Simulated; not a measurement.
# P2O5: the cost of one run

Method: DFT, PBE, plane-wave PAW, default files, scalar-relativistic, as far as a step names no other.

1 further run of the same task is left out (it didn't finish).

**1. The system as given**

Symmetry: Pnma, No. 62, orthorhombic system. The conventional cell has a = 9.192 Å, b = 4.890 Å, c = 7.207 Å, α = 90.00°, β = 90.00°, γ = 90.00°. Around P (site symmetry m) lie 4 O at 1.44 to 1.57 Å. P (site symmetry m) has 4 O at 1.45 to 1.57 Å as nearest neighbours. Around O (site symmetry m) lie 2 P at 1.57 Å. Around O (site symmetry m) lie 1 P at 1.44 Å. O (site symmetry m) has 1 P at 1.45 Å as nearest neighbours. O (site symmetry 1) has 2 P at 1.56 to 1.57 Å as nearest neighbours.

Coordinates:

```
CELL_PARAMETERS angstrom
9.19159 0.00000 0.00000
0.00000 4.88999 0.00000
0.00000 0.00000 7.20676
ATOMIC_POSITIONS crystal
P 0.24540 0.25000 0.71472
P 0.75460 0.75000 0.28528
P 0.25460 0.75000 0.21472
P 0.74540 0.25000 0.78528
P 0.40160 0.25000 0.35022
P 0.59840 0.75000 0.64978
P 0.09840 0.75000 0.85022
P 0.90160 0.25000 0.14978
O 0.27878 0.25000 0.50075
O 0.72122 0.75000 0.49925
O 0.22122 0.75000 0.00075
O 0.77878 0.25000 0.99925
O 0.36450 0.25000 0.84456
O 0.63550 0.75000 0.15544
O 0.13550 0.75000 0.34456
O 0.86450 0.25000 0.65544
O 0.55232 0.25000 0.41038
O 0.44768 0.75000 0.58962
O 0.94768 0.75000 0.91038
O 0.05232 0.25000 0.08962
O 0.13898 0.99854 0.72362
O 0.86102 0.49854 0.27638
O 0.36102 0.00146 0.22362
O 0.63898 0.50146 0.77638
O 0.86102 0.00146 0.27638
O 0.13898 0.50146 0.72362
O 0.63898 0.99854 0.77638
O 0.36102 0.49854 0.22362
```

**2. First run, atoms as given**

input.yaml

```yaml
crystal:
  lattice:
    - [9.19159426, 0.0, 0.0]
    - [0.0, 4.88999163, 0.0]
    - [0.0, 0.0, 7.20676454]
  atoms:
    - { symbol: P, position: [0.24540189, 0.25, 0.71472182] }
    - { symbol: P, position: [0.75459811, 0.75, 0.28527818] }
    - { symbol: P, position: [0.25459811, 0.75, 0.21472182] }
    - { symbol: P, position: [0.74540189, 0.25, 0.78527818] }
    - { symbol: P, position: [0.4016039, 0.25, 0.35021565] }
    - { symbol: P, position: [0.5983961, 0.75, 0.64978435] }
    - { symbol: P, position: [0.0983961, 0.75, 0.85021565] }
    - { symbol: P, position: [0.9016039, 0.25, 0.14978435] }
    - { symbol: O, position: [0.27878196, 0.25, 0.50075015] }
    - { symbol: O, position: [0.72121804, 0.75, 0.49924985] }
    - { symbol: O, position: [0.22121804, 0.75, 0.00075015] }
    - { symbol: O, position: [0.77878196, 0.25, 0.99924985] }
    - { symbol: O, position: [0.36449643, 0.25, 0.84455925] }
    - { symbol: O, position: [0.63550357, 0.75, 0.15544075] }
    - { symbol: O, position: [0.13550357, 0.75, 0.34455925] }
    - { symbol: O, position: [0.86449643, 0.25, 0.65544075] }
    - { symbol: O, position: [0.55232307, 0.25, 0.41037825] }
    - { symbol: O, position: [0.44767693, 0.75, 0.58962175] }
    - { symbol: O, position: [0.94767693, 0.75, 0.91037825] }
    - { symbol: O, position: [0.05232307, 0.25, 0.08962175] }
    - { symbol: O, position: [0.1389772, 0.99853506, 0.72362422] }
    - { symbol: O, position: [0.8610228, 0.49853506, 0.27637578] }
    - { symbol: O, position: [0.3610228, 0.00146494, 0.22362422] }
    - { symbol: O, position: [0.6389772, 0.50146494, 0.77637578] }
    - { symbol: O, position: [0.8610228, 0.00146494, 0.27637578] }
    - { symbol: O, position: [0.1389772, 0.50146494, 0.72362422] }
    - { symbol: O, position: [0.6389772, 0.99853506, 0.77637578] }
    - { symbol: O, position: [0.3610228, 0.49853506, 0.22362422] }
kpoints:
  mp_grid: { grid: [3, 4, 3] }
scf:
  occupations: { method: fermi_dirac, width: 0.02 }
hamiltonian:
  xc: pbe
  pseudopotentials: { kind: paw }
output:
  forces: true
  stress: true
  populations: true
  efg: { quadrupole_moments_barn: { O: -0.02558 }, contact_densities: true }
```

Command:

```
$ dft run input.yaml --threads 1 --pin off --max-ram 2560MiB --backend cpu --events-out ev --progress --plain --runs-dir out
```

Q: Estimate wall time and peak memory on 1 thread of Intel Xeon Platinum 8488C (Sapphire Rapids), shared host.

About 31 s, with a peak of 0.76 GiB.
